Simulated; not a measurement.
# C7: levels of theory

Aim: for C7, compare levels of theory; the runs are relaxing the atoms, batch in weak fields and harmonic vibrations.

Method: DFT PBE, Gaussian basis cc-pVTZ, and further levels as typed in the inputs.

## 1. The system as given

Bond lengths: C1–C2 1.303 Å, C2–C3 1.302 Å, C3–C4 1.288 Å, C4–C5 1.296 Å, C5–C6 1.280 Å, C1–C7 1.316 Å, C6–C7 1.312 Å. Angles: C1–C2–C3 128.7°, C2–C1–C7 127.6°, C2–C3–C4 129.3°, C3–C4–C5 128.4°, C4–C5–C6 128.8°, C5–C6–C7 129.4°, C1–C7–C6 127.9°.

Structure file:

```xyz
7

C     1.5150   -0.0047    0.0000
C     0.9381    1.1634    0.0000
C    -0.3334    1.4430    0.0000
C    -1.3437    0.6437    0.0000
C    -1.3447   -0.6526    0.0000
C    -0.3479   -1.4550    0.0000
C     0.9368   -1.1865    0.0000
```

## 2. Relaxing the atoms: C7

Contents of input.yaml:

```yaml
relax:
  f_tol: 0.001
  max_steps: 200
crystal:
  periodic: [false, false, false]
  atoms:
    - { symbol: C, position_ang: [1.515002, -0.004659, 0.0] }
    - { symbol: C, position_ang: [0.938123, 1.16337, 0.0] }
    - { symbol: C, position_ang: [-0.333367, 1.442989, 0.0] }
    - { symbol: C, position_ang: [-1.343734, 0.643746, 0.0] }
    - { symbol: C, position_ang: [-1.344686, -0.652614, 0.0] }
    - { symbol: C, position_ang: [-0.34789, -1.454991, 0.0] }
    - { symbol: C, position_ang: [0.936793, -1.186525, 0.0] }
basis:
  gaussian: { orbitals: cc-pVTZ }
hamiltonian:
  xc: pbe
```

Started as:

```console
> dft run input.yaml --threads 4 --pin off --max-ram 6144MiB --backend cpu --events-out ev --progress --plain --runs-dir out
```

The program printed, cut to the lines that bear on the results:

```text
Warning: RAYON_NUM_THREADS=4 ignored (pool sized by the plan → 4); use --threads N
[...]
Functional definition: PBE
[...]
1148 factors; their error is unknown
[...]
mean field -7238.37524086 eV, -266.0053837546 hartree, gradient 2.8e-6 eV, S^2 0.000000; 16 other end points of the search recorded, 0 dependent functions left out
[...]
reference -7238.37527414 eV, -266.0053849777 hartree; 21, 21 occupied and 189, 189 virtual orbitals, 1148 factors
relax step   1: F+E_penalty+E_count = -7238.37524086 eV  Δ(F+E_penalty+E_count) = +0.000e0 eV  max|allowed force component| = 5.751e0 eV/Å  Δτ_max = 0.0000 Å  (1194 SCF iters, accepted)
[...]
relax step   5: F+E_penalty+E_count = -7240.09221438 eV  Δ(F+E_penalty+E_count) = -2.167e-1 eV  max|allowed force component| = 2.080e0 eV/Å  Δτ_max = 0.0889 Å  (46 SCF iters, accepted)
[...]
relax step   9: F+E_penalty+E_count = -7240.93272423 eV  Δ(F+E_penalty+E_count) = +3.002e-2 eV  max|allowed force component| = 6.054e-1 eV/Å  Δτ_max = 0.0546 Å  (37 SCF iters, rejected (line search))
[...]
relax step  13: F+E_penalty+E_count = -7240.96753359 eV  Δ(F+E_penalty+E_count) = -2.759e-4 eV  max|allowed force component| = 1.528e-2 eV/Å  Δτ_max = 0.0054 Å  (39 SCF iters, accepted)
[...]
relax step  16: F+E_penalty+E_count = -7240.96755443 eV  Δ(F+E_penalty+E_count) = +8.560e-8 eV  max|allowed force component| = 1.597e-3 eV/Å  Δτ_max = 0.0003 Å  (26 SCF iters, rejected (line search))
[...]
relax step  17: F+E_penalty+E_count = -7240.96755484 eV  Δ(F+E_penalty+E_count) = -3.292e-7 eV  max|allowed force component| = 5.896e-4 eV/Å  Δτ_max = 0.0001 Å  (24 SCF iters, accepted)
1148 factors; their error is unknown
[...]
mean field -7240.96755484 eV, -266.1006495363 hartree, gradient 4.5e-5 eV, S^2 0.000000; 1 other end points of the search recorded, 0 dependent functions left out
[...]
reference -7240.96759004 eV, -266.1006508298 hartree; 21, 21 occupied and 189, 189 virtual orbitals, 1148 factors
Total energy: -7240.96759004 eV, -266.1006508298 hartree
Atom 0 at     1.257802    -0.094866    -0.000000 Å, force    -0.000200    -0.000292    -0.000000 eV/Å
Atom 1 at     0.975617     1.208186     0.000000 Å, force     0.000033    -0.000043    -0.000000 eV/Å
Atom 2 at    -0.357629     1.198027    -0.000000 Å, force    -0.000256    -0.000217     0.000000 eV/Å
Atom 3 at    -1.664421     0.833940    -0.000000 Å, force     0.000309    -0.000022    -0.000000 eV/Å
Atom 4 at    -1.187944    -0.473172     0.000000 Å, force     0.000590    -0.000298    -0.000000 eV/Å
Atom 5 at    -0.191479    -1.271207     0.000000 Å, force    -0.000421     0.000542    -0.000000 eV/Å
Atom 6 at     1.188295    -1.449593    -0.000000 Å, force    -0.000056     0.000330     0.000000 eV/Å
Dipole moment:     0.040915     0.051090    -0.000000 e Å
```

It took 59 s on 4 threads of Arm Neoverse V1, shared host; peak memory 0.57 GiB.

The steps of the relaxation:

| step | E - E(step 1) (eV) | largest force component (eV/Å) |
| --- | --- | --- |
| 1 | 0.0000 | 5.7510 |
| 2 | -0.8754 | 2.6866 |
| 3 | -1.2711 | 1.5911 |
| 4 | -1.5003 | 2.5870 |
| 5 | -1.7170 | 2.0804 |
| 6 | -2.0277 | 1.9479 |
| 7 | -2.5704 | 1.4668 |
| 8 | -2.5875 | 0.3444 |
| 9 | -2.5575 | 0.6054 |
| 10 | -2.5910 | 0.0600 |
| 11 | -2.5912 | 0.0468 |
| 12 | -2.5920 | 0.0534 |
| 13 | -2.5923 | 0.0153 |
| 14 | -2.5923 | 0.0037 |
| 15 | -2.5923 | 0.0016 |
| 16 | -2.5923 | 0.0016 |
| 17 | -2.5923 | 0.0006 |

Step 1 is the start. Steps 9, 16 were tried and not accepted.

Before: Bond lengths: C1–C2 1.303 Å, C2–C3 1.302 Å, C3–C4 1.288 Å, C4–C5 1.296 Å, C5–C6 1.280 Å, C1–C7 1.316 Å, C6–C7 1.312 Å. Angles: C1–C2–C3 128.7°, C2–C1–C7 127.6°, C2–C3–C4 129.3°, C3–C4–C5 128.4°, C4–C5–C6 128.8°, C5–C6–C7 129.4°, C1–C7–C6 127.9°.

After: Bond lengths: C1–C2 1.333 Å, C2–C3 1.333 Å, C3–C4 1.357 Å, C4–C5 1.391 Å, C5–C6 1.277 Å, C1–C7 1.357 Å, C6–C7 1.391 Å. Angles: C1–C2–C3 101.8°, C2–C1–C7 164.8°, C2–C3–C4 164.9°, C3–C4–C5 85.5°, C4–C5–C6 148.7°, C5–C6–C7 148.7°, C1–C7–C6 85.6°.

## 3. Batch in weak fields

It takes final geometries of earlier steps.

Contents of input.yaml:

```yaml
hamiltonian:
  xc: pbe
batch:
  members: [f0p.yaml, f0m.yaml, f1p.yaml, f1m.yaml, f2p.yaml, f2m.yaml]
output:
  forces: true
scf:
  lower_state_search: "off"
# f0m.yaml, one of 6 members:
crystal:
  periodic: [false, false, false]
  atoms:
    - { symbol: C, position_ang: [1.25780203, -0.09486609, 0.0] }
    - { symbol: C, position_ang: [0.9756174, 1.20818637, 0.0] }
    - { symbol: C, position_ang: [-0.35762949, 1.1980273, 0.0] }
    - { symbol: C, position_ang: [-1.6644206, 0.83394034, 0.0] }
    - { symbol: C, position_ang: [-1.18794398, -0.47317226, 0.0] }
    - { symbol: C, position_ang: [-0.1914794, -1.27120687, 0.0] }
    - { symbol: C, position_ang: [1.18829504, -1.44959278, 0.0] }
basis:
  gaussian:
    orbitals: cc-pVTZ
    point_charges:
      - { charge: 2.500062, position_ang: [60.002892, -0.006955, 0.0] }
      - { charge: -2.500062, position_ang: [-59.997108, -0.006955, 0.0] }
```

The program printed, cut to the lines that bear on the results:

```text
Warning: RAYON_NUM_THREADS=4 ignored (pool sized by the plan → 4); use --threads N
[...]
Functional definition: PBE
[...]
Member 1: Total energy: -7240.96692626 eV, -266.1006264365 hartree
Member 1: Atom 0 at     1.257802    -0.094866     0.000000 Å, force    -0.011179     0.000810    -0.000000 eV/Å
Member 1: Atom 1 at     0.975617     1.208186     0.000000 Å, force     0.007846     0.005410     0.000000 eV/Å
Member 1: Atom 2 at    -0.357629     1.198027     0.000000 Å, force    -0.016990    -0.002383    -0.000000 eV/Å
Member 1: Atom 3 at    -1.664421     0.833940     0.000000 Å, force     0.009792    -0.008199     0.000000 eV/Å
Member 1: Atom 4 at    -1.187944    -0.473172     0.000000 Å, force     0.002835     0.018668    -0.000000 eV/Å
Member 1: Atom 5 at    -0.191479    -1.271207     0.000000 Å, force    -0.004607    -0.003215    -0.000000 eV/Å
[...]
Member 5: Total energy: -7240.96764668 eV, -266.1006529115 hartree
Member 5: Atom 0 at     1.257802    -0.094866     0.000000 Å, force    -0.000355     0.000053    -0.004340 eV/Å
Member 5: Atom 1 at     0.975617     1.208186     0.000000 Å, force     0.000103    -0.000275     0.001677 eV/Å
Member 5: Atom 2 at    -0.357629     1.198027     0.000000 Å, force    -0.000037    -0.000013    -0.004340 eV/Å
Member 5: Atom 3 at    -1.664421     0.833940     0.000000 Å, force     0.000263    -0.000114     0.006941 eV/Å
Member 5: Atom 4 at    -1.187944    -0.473172     0.000000 Å, force     0.000654    -0.000556    -0.003453 eV/Å
Member 5: Atom 5 at    -0.191479    -1.271207     0.000000 Å, force    -0.000462     0.000636    -0.003447 eV/Å
Member 5: Atom 6 at     1.188295    -1.449593     0.000000 Å, force    -0.000166     0.000270     0.006940 eV/Å
Member 5: Dipole moment:     0.040917     0.051090    -0.007261 e Å
Member 5: Checks for a lower state left out: stability, starts, cluster_reference, orbital_swaps, neighbouring_geometries, increment
```

It took 9 s on 4 threads of Arm Neoverse V1, shared host; peak memory 0.78 GiB.

## 4. Harmonic vibrations

It takes the final geometry of step 3.

Contents of input.yaml:

```yaml
crystal:
  periodic: [false, false, false]
  atoms:
    - { symbol: C, position_ang: [1.25780203, -0.09486609, 0.0] }
    - { symbol: C, position_ang: [0.9756174, 1.20818637, 0.0] }
    - { symbol: C, position_ang: [-0.35762949, 1.1980273, 0.0] }
    - { symbol: C, position_ang: [-1.6644206, 0.83394034, 0.0] }
    - { symbol: C, position_ang: [-1.18794398, -0.47317226, 0.0] }
    - { symbol: C, position_ang: [-0.1914794, -1.27120687, 0.0] }
    - { symbol: C, position_ang: [1.18829504, -1.44959278, 0.0] }
basis:
  gaussian: { orbitals: cc-pVTZ }
hamiltonian:
  xc: pbe
phonons: {}
```

Started as:

```console
> dft run input.yaml --threads 4 --pin off --max-ram 6144MiB --backend cpu --events-out ev --progress --plain --runs-dir out
```

The program printed, cut to the lines that bear on the results:

```text
Warning: RAYON_NUM_THREADS=4 ignored (pool sized by the plan → 4); use --threads N
[...]
Functional definition: PBE
[...]
1148 factors; their error is unknown
[...]
mean field -7240.96754002 eV, -266.1006489915 hartree, gradient 6.7e-5 eV, S^2 0.000000; 0 other end points of the search recorded, 0 dependent functions left out
[...]
reference -7240.96757417 eV, -266.1006502466 hartree; 21, 21 occupied and 189, 189 virtual orbitals, 1148 factors
[...]
1148 factors; their error is unknown
mean field -7240.96749750 eV, -266.1006474291 hartree, gradient 1.3e-6 eV, S^2 0.000000; 0 other end points of the search recorded, 0 dependent functions left out
[...]
reference -7240.96753164 eV, -266.1006486837 hartree; 21, 21 occupied and 189, 189 virtual orbitals, 1148 factors
[...]
1148 factors; their error is unknown
[...]
reference -7240.96751417 eV, -266.1006480416 hartree; 21, 21 occupied and 189, 189 virtual orbitals, 1148 factors
Total energy: -7240.96757417 eV, -266.1006502466 hartree
Atom 0 at     1.257802    -0.094866     0.000000 Å, force    -0.000357     0.000058     0.000000 eV/Å
Atom 1 at     0.975617     1.208186     0.000000 Å, force     0.000091    -0.000285    -0.000000 eV/Å
Atom 2 at    -0.357629     1.198027     0.000000 Å, force    -0.000030    -0.000016     0.000000 eV/Å
Atom 3 at    -1.664421     0.833940     0.000000 Å, force     0.000266    -0.000118     0.000000 eV/Å
Atom 4 at    -1.187944    -0.473172     0.000000 Å, force     0.000653    -0.000545    -0.000000 eV/Å
Atom 5 at    -0.191479    -1.271207     0.000000 Å, force    -0.000450     0.000636     0.000000 eV/Å
Atom 6 at     1.188295    -1.449593     0.000000 Å, force    -0.000173     0.000269     0.000000 eV/Å
Dipole moment:     0.040916     0.051088     0.000000 e Å
Vibrations: 129.56 260.32 414.51 454.32 505.58 514.82 527.77 547.92 888.12 998.73 1070.34 1203.27 1602.28 1630.78 1877.20 cm⁻¹, zero-point energy 0.782683 eV
```

Wall time 33 s (4 threads of Arm Neoverse V1, shared host); peak memory 0.26 GiB.

Harmonic frequencies from the force constants, with rigid motions projected out (i: imaginary):

```
mode  cm⁻¹  IR (km/mol)
   1   130          0.2
   2   260         28.8
   3   415         89.5
   4   455         98.0
   5   506          0.0
   6   515          3.8
   7   528          0.0
   8   548         14.2
   9   889          2.5
  10   999          5.0
  11  1071         15.8
  12  1204         99.8
  13  1603        111.0
  14  1632         50.4
  15  1878         34.3
```

## 5. Relaxing the atoms: B3LYP, Gaussian basis cc-pVTZ

Contents of input.yaml:

```yaml
relax:
  f_tol: 0.001
  max_steps: 200
crystal:
  periodic: [false, false, false]
  atoms:
    - { symbol: C, position_ang: [1.515002, -0.004659, 0.0] }
    - { symbol: C, position_ang: [0.938123, 1.16337, 0.0] }
    - { symbol: C, position_ang: [-0.333367, 1.442989, 0.0] }
    - { symbol: C, position_ang: [-1.343734, 0.643746, 0.0] }
    - { symbol: C, position_ang: [-1.344686, -0.652614, 0.0] }
    - { symbol: C, position_ang: [-0.34789, -1.454991, 0.0] }
    - { symbol: C, position_ang: [0.936793, -1.186525, 0.0] }
basis:
  gaussian: { orbitals: cc-pVTZ }
hamiltonian:
  xc: { name: B3LYP }
```

Started as:

```console
> dft run input.yaml --threads 4 --pin off --max-ram 6144MiB --backend cpu --events-out ev --progress --plain --runs-dir out
```

The program printed, cut to the lines that bear on the results:

```text
Warning: RAYON_NUM_THREADS=4 ignored (pool sized by the plan → 4); use --threads N
[...]
Functional definition: B3LYP
[...]
1148 factors; their error is unknown
[...]
mean field -7246.77942489 eV, -266.3142318211 hartree, gradient 2.8e-6 eV, S^2 0.000000; 16 other end points of the search recorded, 0 dependent functions left out
[...]
reference -7246.77965174 eV, -266.3142401576 hartree; 21, 21 occupied and 189, 189 virtual orbitals, 1148 factors
WARN: the results are in doubt because the forces break the atoms' symmetry
relax step   1: F+E_penalty+E_count = -7246.77942489 eV  Δ(F+E_penalty+E_count) = +0.000e0 eV  max|allowed force component| = 6.168e0 eV/Å  Δτ_max = 0.0000 Å  (943 SCF iters, accepted)
[...]
relax step   4: F+E_penalty+E_count = -7249.18660446 eV  Δ(F+E_penalty+E_count) = -9.354e-2 eV  max|allowed force component| = 1.074e0 eV/Å  Δτ_max = 0.0612 Å  (45 SCF iters, accepted)
[...]
1148 factors; their error is unknown
[...]
mean field -7249.45345458 eV, -266.4125005997 hartree, gradient 6.8e-5 eV, S^2 0.000000; 1 other end points of the search recorded, 0 dependent functions left out
[...]
reference -7249.45369625 eV, -266.4125094809 hartree; 21, 21 occupied and 189, 189 virtual orbitals, 1148 factors
Total energy: -7249.45369625 eV, -266.4125094809 hartree
Atom 0 at     1.273939    -0.081506    -0.001800 Å, force    -0.000144    -0.000157     0.000464 eV/Å
Atom 1 at     0.970215     1.198799     0.005090 Å, force    -0.000204     0.000632    -0.000447 eV/Å
Atom 2 at    -0.345512     1.217644     0.006483 Å, force    -0.000089    -0.000513     0.000525 eV/Å
Atom 3 at    -1.620355     0.825841     0.006064 Å, force     0.000556     0.000121    -0.000468 eV/Å
Atom 4 at    -1.202348    -0.506654    -0.001312 Å, force     0.000693    -0.000496     0.000228 eV/Å
Atom 5 at    -0.223578    -1.291867    -0.006309 Å, force    -0.000556     0.000448     0.000071 eV/Å
Atom 6 at     1.167881    -1.410941    -0.008216 Å, force    -0.000257    -0.000035    -0.000374 eV/Å
Dipole moment:     0.107664     0.134184     0.000406 e Å
```

Run time: 78 s. Hardware: 4 threads of Arm Neoverse V1, shared host; peak memory 0.76 GiB.

Step by step:

| step | energy from step 1 (eV) | largest force component (eV/Å) |
| --- | --- | --- |
| 1 | 0.0000 | 6.1679 |
| 2 | -1.0275 | 4.4568 |
| 3 | -2.3136 | 1.8979 |
| 4 | -2.4072 | 1.0738 |
| 5 | -2.3441 | 2.3100 |
| 6 | -2.5197 | 0.4665 |
| 7 | -2.5779 | 1.1113 |
| 8 | -2.6270 | 0.6944 |
| 9 | -2.6731 | 0.1126 |
| 10 | -2.6737 | 0.1236 |
| 11 | -2.6740 | 0.0109 |
| 12 | -2.6740 | 0.0205 |
| 13 | -2.6740 | 0.0052 |
| 14 | -2.6740 | 0.0037 |
| 15 | -2.6740 | 0.0007 |

Step 1 is the start. Steps 5, 12 were tried and not accepted.

Before: Bond lengths: C1–C2 1.303 Å, C2–C3 1.302 Å, C3–C4 1.288 Å, C4–C5 1.296 Å, C5–C6 1.280 Å, C1–C7 1.316 Å, C6–C7 1.312 Å. Angles: C1–C2–C3 128.7°, C2–C1–C7 127.6°, C2–C3–C4 129.3°, C3–C4–C5 128.4°, C4–C5–C6 128.8°, C5–C6–C7 129.4°, C1–C7–C6 127.9°.

After: Bond lengths: C1–C2 1.316 Å, C2–C3 1.316 Å, C3–C4 1.334 Å, C4–C5 1.397 Å, C5–C6 1.255 Å, C1–C7 1.334 Å, C6–C7 1.397 Å. Angles: C1–C2–C3 104.2°, C2–C1–C7 162.1°, C2–C3–C4 162.1°, C3–C4–C5 89.7°, C4–C5–C6 146.2°, C5–C6–C7 146.2°, C1–C7–C6 89.7°.

## 6. Batch in weak fields

It takes final geometries of earlier steps.

Contents of input.yaml:

```yaml
hamiltonian:
  xc: { name: B3LYP }
batch:
  members: [f0p.yaml, f0m.yaml, f1p.yaml, f1m.yaml, f2p.yaml, f2m.yaml]
output:
  forces: true
scf:
  lower_state_search: "off"
# f0m.yaml, one of 6 members:
crystal:
  periodic: [false, false, false]
  atoms:
    - { symbol: C, position_ang: [1.27393923, -0.08150565, -0.00180042] }
    - { symbol: C, position_ang: [0.97021494, 1.19879917, 0.00509044] }
    - { symbol: C, position_ang: [-0.34551244, 1.21764363, 0.00648289] }
    - { symbol: C, position_ang: [-1.62035545, 0.82584088, 0.00606393] }
    - { symbol: C, position_ang: [-1.2023483, -0.50665376, -0.00131201] }
    - { symbol: C, position_ang: [-0.22357777, -1.29186742, -0.00630886] }
    - { symbol: C, position_ang: [1.16788079, -1.41094085, -0.00821598] }
basis:
  gaussian:
    orbitals: cc-pVTZ
    point_charges:
      - { charge: 2.500062, position_ang: [60.002892, -0.006955, 0.0] }
      - { charge: -2.500062, position_ang: [-59.997108, -0.006955, 0.0] }
```

The program printed, cut to the lines that bear on the results:

```text
Warning: RAYON_NUM_THREADS=4 ignored (pool sized by the plan → 4); use --threads N
[...]
Functional definition: B3LYP
[...]
Member 1: Total energy: -7249.45170408 eV, -266.4124362703 hartree
Member 1: Atom 0 at     1.273939    -0.081506    -0.001800 Å, force    -0.012745     0.001714     0.000477 eV/Å
Member 1: Atom 1 at     0.970215     1.198799     0.005090 Å, force     0.009782     0.004887    -0.000433 eV/Å
Member 1: Atom 2 at    -0.345512     1.217644     0.006483 Å, force    -0.020387    -0.001553     0.000536 eV/Å
Member 1: Atom 3 at    -1.620355     0.825841     0.006064 Å, force     0.012835    -0.008328    -0.000515 eV/Å
Member 1: Atom 4 at    -1.202348    -0.506654    -0.001312 Å, force     0.004331     0.017981     0.000313 eV/Å
Member 1: Atom 5 at    -0.223578    -1.291867    -0.006309 Å, force    -0.009415    -0.005042     0.000048 eV/Å
[...]
Member 4: Total energy: -7249.45377286 eV, -266.4125122962 hartree
Member 4: Atom 0 at     1.273939    -0.081506    -0.001800 Å, force    -0.000306     0.000064     0.005938 eV/Å
Member 4: Atom 1 at     0.970215     1.198799     0.005090 Å, force    -0.000099     0.000360    -0.002379 eV/Å
Member 4: Atom 2 at    -0.345512     1.217644     0.006483 Å, force    -0.000094    -0.000320     0.005999 eV/Å
Member 4: Atom 3 at    -1.620355     0.825841     0.006064 Å, force     0.000626     0.000070    -0.008145 eV/Å
Member 4: Atom 4 at    -1.202348    -0.506654    -0.001312 Å, force     0.000728    -0.000586     0.003408 eV/Å
Member 4: Atom 5 at    -0.223578    -1.291867    -0.006309 Å, force    -0.000627     0.000391     0.003250 eV/Å
Member 4: Atom 6 at     1.167881    -1.410941    -0.008216 Å, force    -0.000227     0.000021    -0.008050 eV/Å
Member 4: Dipole moment:     0.107641     0.134242     0.007672 e Å
Member 4: Checks for a lower state left out: stability, starts, cluster_reference, orbital_swaps, neighbouring_geometries, increment
```

It took 15 s on 4 threads of Arm Neoverse V1, shared host; peak memory 1.1 GiB.

## 7. Harmonic vibrations

It takes the final geometry of step 6.

Contents of input.yaml:

```yaml
crystal:
  periodic: [false, false, false]
  atoms:
    - { symbol: C, position_ang: [1.27393923, -0.08150565, -0.00180042] }
    - { symbol: C, position_ang: [0.97021494, 1.19879917, 0.00509044] }
    - { symbol: C, position_ang: [-0.34551244, 1.21764363, 0.00648289] }
    - { symbol: C, position_ang: [-1.62035545, 0.82584088, 0.00606393] }
    - { symbol: C, position_ang: [-1.2023483, -0.50665376, -0.00131201] }
    - { symbol: C, position_ang: [-0.22357777, -1.29186742, -0.00630886] }
    - { symbol: C, position_ang: [1.16788079, -1.41094085, -0.00821598] }
basis:
  gaussian: { orbitals: cc-pVTZ }
hamiltonian:
  xc: { name: B3LYP }
phonons: {}
```

Started as:

```console
> dft run input.yaml --threads 4 --pin off --max-ram 6144MiB --backend cpu --events-out ev --progress --plain --runs-dir out
```

The program printed, cut to the lines that bear on the results:

```text
Warning: RAYON_NUM_THREADS=4 ignored (pool sized by the plan → 4); use --threads N
[...]
Functional definition: B3LYP
[...]
1148 factors; their error is unknown
[...]
mean field -7249.45345820 eV, -266.4125007327 hartree, gradient 5.4e-5 eV, S^2 0.000000; 0 other end points of the search recorded, 0 dependent functions left out
[...]
reference -7249.45369220 eV, -266.4125093321 hartree; 21, 21 occupied and 189, 189 virtual orbitals, 1148 factors
[...]
1148 factors; their error is unknown
mean field -7249.45340568 eV, -266.4124988029 hartree, gradient 1.1e-6 eV, S^2 0.000000; 0 other end points of the search recorded, 0 dependent functions left out
[...]
reference -7249.45363960 eV, -266.4125073990 hartree; 21, 21 occupied and 189, 189 virtual orbitals, 1148 factors
[...]
1148 factors; their error is unknown
[...]
mean field -7249.45343459 eV, -266.4124998652 hartree, gradient 2.0e-6 eV, S^2 0.000000; 0 other end points of the search recorded, 0 dependent functions left out
[...]
reference -7249.45366859 eV, -266.4125084646 hartree; 21, 21 occupied and 189, 189 virtual orbitals, 1148 factors
[...]
1148 factors; their error is unknown
mean field -7249.45334288 eV, -266.4124964949 hartree, gradient 9.9e-7 eV, S^2 0.000000; 0 other end points of the search recorded, 0 dependent functions left out
[...]
reference -7249.45357680 eV, -266.4125050913 hartree; 21, 21 occupied and 189, 189 virtual orbitals, 1148 factors
[...]
1148 factors; their error is unknown
mean field -7249.45334113 eV, -266.4124964306 hartree, gradient 1.3e-6 eV, S^2 0.000000; 0 other end points of the search recorded, 0 dependent functions left out
[...]
reference -7249.45357521 eV, -266.4125050329 hartree; 21, 21 occupied and 189, 189 virtual orbitals, 1148 factors
[...]
1148 factors; their error is unknown
mean field -7249.45335562 eV, -266.4124969630 hartree, gradient 1.4e-6 eV, S^2 0.000000; 0 other end points of the search recorded, 0 dependent functions left out
```

(Continued in part 2 of 2.)
